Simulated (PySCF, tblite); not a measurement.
# C₄H₂F₂N₂: changes of charge, part 2 of 2

tblite 0.8.0 and PySCF 2.14.0. Atoms count from 0.

## 13. Single point (C₄H₂F₂N₂+ (doublet), F[C]1C=CC(F)=[N+]=N1): wB97X-D3(BJ)/ma-def2-TZVP

Geometry: PBE0-D3(BJ)/def2-SVP.

What the job is given:

```
{"job": {"kind": "sp", "xc": "wB97X", "basis": "ma-def2-TZVP", "d3": "d3bj", "grid": 2}, "charge": 1, "multiplicity": 2}
F      2.583817    -0.568152    -0.569373
C      1.337825    -0.445576    -0.313678
C      0.698581     0.790902    -0.072502
C     -0.653914     0.798978     0.195127
C     -1.350732    -0.429831     0.217334
F     -2.602046    -0.538301     0.452512
N     -0.630912    -1.509101    -0.025133
N      0.567614    -1.516180    -0.261972
H      1.294420     1.708785    -0.104421
H     -1.206188     1.723887     0.390243
```

Standard output:

```text
final grid: 100768 points
cycle   1  E = -462.6402307658  dE = -4.687e-04  |g| = 4.045e-01  |ddm| = 7.464e-01
cycle   2  E = -462.6070859926  dE =  3.314e-02  |g| = 4.892e-01  |ddm| = 6.445e-01
cycle   3  E = -462.7108866565  dE = -1.038e-01  |g| = 2.299e-02  |ddm| = 3.500e-01
cycle   4  E = -462.7112932929  dE = -4.066e-04  |g| = 8.739e-03  |ddm| = 3.702e-02
cycle   5  E = -462.7114182782  dE = -1.250e-04  |g| = 3.353e-03  |ddm| = 1.978e-02
cycle   6  E = -462.7114533171  dE = -3.504e-05  |g| = 1.930e-03  |ddm| = 1.022e-02
cycle   7  E = -462.7114614875  dE = -8.170e-06  |g| = 1.052e-03  |ddm| = 4.729e-03
cycle   8  E = -462.7114639730  dE = -2.485e-06  |g| = 5.174e-04  |ddm| = 2.155e-03
cycle   9  E = -462.7114652952  dE = -1.322e-06  |g| = 2.753e-04  |ddm| = 1.896e-03
cycle  10  E = -462.7114655607  dE = -2.655e-07  |g| = 1.736e-04  |ddm| = 7.658e-04
cycle  11  E = -462.7114656725  dE = -1.118e-07  |g| = 6.081e-05  |ddm| = 7.181e-04
cycle  12  E = -462.7114656781  dE = -5.523e-09  |g| = 5.181e-05  |ddm| = 1.580e-04
converged SCF energy = -462.7114656781
```

Run time: 47 s. Hardware: 1 thread of Arm Neoverse V1, shared host; peak memory 1.4 GiB.

## 14. Single point (C4H2F2N2): wB97X-D3(BJ)/ma-def2-TZVP in N,N-dimethylformamide

Geometry: PBE0-D3(BJ)/def2-SVP.

What the job is given:

```
{"job": {"kind": "sp", "xc": "wB97X", "basis": "ma-def2-TZVP", "d3": "d3bj", "grid": 2, "solvent": "N,N-dimethylformamide"}, "charge": 0, "multiplicity": 1}
F      2.618249    -0.464513     0.254728
C      1.308938    -0.417331     0.106923
C      0.661320     0.825203     0.150499
C     -0.706082     0.799183    -0.009773
C     -1.278775    -0.466516    -0.197419
F     -2.583713    -0.563612    -0.357643
N     -0.606027    -1.586977    -0.226811
N      0.703834    -1.561909    -0.073202
H      1.225972     1.746421     0.302596
H     -1.324695     1.697926     0.004519
```

Standard output:

```text
final grid: 100768 points
cycle   1  E = -463.0727461604  dE = -2.140e-03  |g| = 4.348e-02  |ddm| = 6.885e-01
cycle   2  E = -463.0728922923  dE = -1.461e-04  |g| = 4.362e-02  |ddm| = 2.219e-01
cycle   3  E = -463.0733176998  dE = -4.254e-04  |g| = 6.010e-03  |ddm| = 4.149e-02
cycle   4  E = -463.0733412738  dE = -2.357e-05  |g| = 2.557e-03  |ddm| = 5.457e-02
cycle   5  E = -463.0733440069  dE = -2.733e-06  |g| = 9.230e-04  |ddm| = 1.142e-02
cycle   6  E = -463.0733444240  dE = -4.171e-07  |g| = 3.499e-04  |ddm| = 2.753e-03
cycle   7  E = -463.0733445222  dE = -9.816e-08  |g| = 1.891e-04  |ddm| = 1.284e-03
cycle   8  E = -463.0733445546  dE = -3.240e-08  |g| = 4.395e-05  |ddm| = 6.435e-04
cycle   9  E = -463.0733445576  dE = -3.037e-09  |g| = 1.038e-05  |ddm| = 3.200e-04
converged SCF energy = -463.0733445576
```

Run time: 23 s. Hardware: 1 thread of Arm Neoverse V1, shared host; peak memory 1.5 GiB.

## 15. Single point (C₄H₂F₂N₂+ (doublet), F[C]1C=CC(F)=[N+]=N1): wB97X-D3(BJ)/ma-def2-TZVP in N,N-dimethylformamide

Geometry: PBE0-D3(BJ)/def2-SVP.

What the job is given:

```
{"job": {"kind": "sp", "xc": "wB97X", "basis": "ma-def2-TZVP", "d3": "d3bj", "grid": 2, "solvent": "N,N-dimethylformamide"}, "charge": 1, "multiplicity": 2}
F      2.583817    -0.568152    -0.569373
C      1.337825    -0.445576    -0.313678
C      0.698581     0.790902    -0.072502
C     -0.653914     0.798978     0.195127
C     -1.350732    -0.429831     0.217334
F     -2.602046    -0.538301     0.452512
N     -0.630912    -1.509101    -0.025133
N      0.567614    -1.516180    -0.261972
H      1.294420     1.708785    -0.104421
H     -1.206188     1.723887     0.390243
```

Standard output:

```text
final grid: 100768 points
cycle   1  E = -462.8044100608  dE = -8.853e-04  |g| = 2.032e-02  |ddm| = 3.993e-01
cycle   2  E = -462.8044548586  dE = -4.480e-05  |g| = 2.055e-02  |ddm| = 8.046e-02
cycle   3  E = -462.8045790425  dE = -1.242e-04  |g| = 1.877e-03  |ddm| = 1.781e-02
cycle   4  E = -462.8045818761  dE = -2.834e-06  |g| = 7.192e-04  |ddm| = 1.258e-02
cycle   5  E = -462.8045823180  dE = -4.419e-07  |g| = 2.463e-04  |ddm| = 4.265e-03
cycle   6  E = -462.8045823606  dE = -4.265e-08  |g| = 9.615e-05  |ddm| = 4.483e-04
cycle   7  E = -462.8045823720  dE = -1.135e-08  |g| = 4.214e-05  |ddm| = 2.949e-04
cycle   8  E = -462.8045823757  dE = -3.778e-09  |g| = 1.983e-05  |ddm| = 1.550e-04
converged SCF energy = -462.8045823757
```

Wall time 34 s (1 thread of Arm Neoverse V1, shared host); peak memory 1.6 GiB.

## 16. Changes of charge: wB97X-D3(BJ)/ma-def2-TZVP

This step combines the energies above: geometries from PBE0-D3(BJ)/def2-SVP, zero-point and thermal terms from PBE0-D3(BJ)/def2-SVP.

What the job is given:

```
{"job": {"kind": "rx", "dirs": [1], "geom": {"xc": "PBE0", "basis": "def2-SVP", "d3": "d3bj", "grid": 1}, "hess": 1, "level": {"xc": "wB97X", "basis": "ma-def2-TZVP", "d3": "d3bj", "solvents": ["N,N-dimethylformamide"]}}, "charge": 0, "multiplicity": 1}
F      2.618249    -0.464513     0.254728
C      1.308938    -0.417331     0.106923
C      0.661320     0.825203     0.150499
C     -0.706082     0.799183    -0.009773
C     -1.278775    -0.466516    -0.197419
F     -2.583713    -0.563612    -0.357643
N     -0.606027    -1.586977    -0.226811
N      0.703834    -1.561909    -0.073202
H      1.225972     1.746421     0.302596
H     -1.324695     1.697926     0.004519
```

Output (the driver's rows laid out field by field):

```text
ionisation and electron attachment, wB97X-D3(BJ)/ma-def2-TZVP // PBE0-D3(BJ)/def2-SVP

row 1
  change                  oxidation
  charge                  1
  multiplicity            2
  vertical_ev             9.9608
  vertical_s2             0.76
  formula                 C4H2F2N2
  smiles                  F[C]1C=CC(F)=[N+]=N1
  kept                    yes
  pieces                  1
  point_group             C2v
  adiabatic_electronic_ev 9.5132
  adiabatic_ev            9.525
  free_energy_ev          9.5072
  s2                      0.757
  bonds_moved             6 7 1.319 1.222; 0 1 1.318 1.278; 4 5 1.318 1.278; 1 7 1.307 1.32
  spin_on                 7 N 0.463; 6 N 0.463
  charge_moved            7 N 0.234; 6 N 0.234; 0 F 0.093; 5 F 0.093
  vertical_back_ev        8.8329
  relaxation_parent_ev    0.6803
  relaxation_ion_ev       0.4476
  reorganisation_ev       1.1279
  solution                solvent N,N-dimethylformamide, absolute_potential_v 7.3074, solvation_parent_kj -32.23, solvation_ion_kj -244.48
```

It took 18 min on 1 thread of Arm Neoverse V1, shared host; peak memory 1.6 GiB.

Energy taken up on oxidation, or given off on reduction (eV; adiabatic with zero-point energy):

| change | product | vertical | adiabatic | free energy | reorganisation | ⟨S²⟩ |
| --- | --- | --- | --- | --- | --- | --- |
| oxidation (multiplicity 2) | F[C]1C=CC(F)=[N+]=N1 | 9.96 | 9.53 | 9.51 | 1.13 | 0.76 |

On oxidation to multiplicity 2 charge changes most on N7 (+0.23 e), N6 (+0.23 e), F0 (+0.09 e); the spin sits on N7 (0.46), N6 (0.46); the bond N6–N7 goes from 1.319 to 1.222 Å; the absolute potential is 7.31 V in N,N-dimethylformamide.

## 17. Results

This closing draws on all 2 parts.

| quantity | value |
| --- | --- |
| strongest single infrared mode (GFN2-xTB) | 1405 cm⁻¹, 417 km/mol |
| zero-point energy (GFN2-xTB) | 36.2 kcal/mol |
| point group | C2v |
| rotational constants (main isotopes) | 6.01, 1.54, 1.23 GHz |
| ionisation energy (wB97X-D3(BJ)/ma-def2-TZVP) | vertical 9.96 eV, adiabatic 9.53 eV |

**Reading.** All 24 modes are real, so the xTB geometry is a minimum. The strongest single mode, at 1405 cm⁻¹, is spread over many atoms; the largest shares are those of C1, C4. Unscaled tight-binding wavenumbers are off by several per cent, some by more. Its intensities can rank the bands wrongly. Over 4 steps the energy fell by 0.024 eV; of the close pairs, N6–N7 changed most, 1.297 to 1.319 Å (PBE0/def2-SVP). At wB97X-D3(BJ)/ma-def2-TZVP, relaxation with the zero-point term after oxidation moves the energy taken up from 9.96 eV (vertical) to 9.53 eV (adiabatic, with zero-point energy).
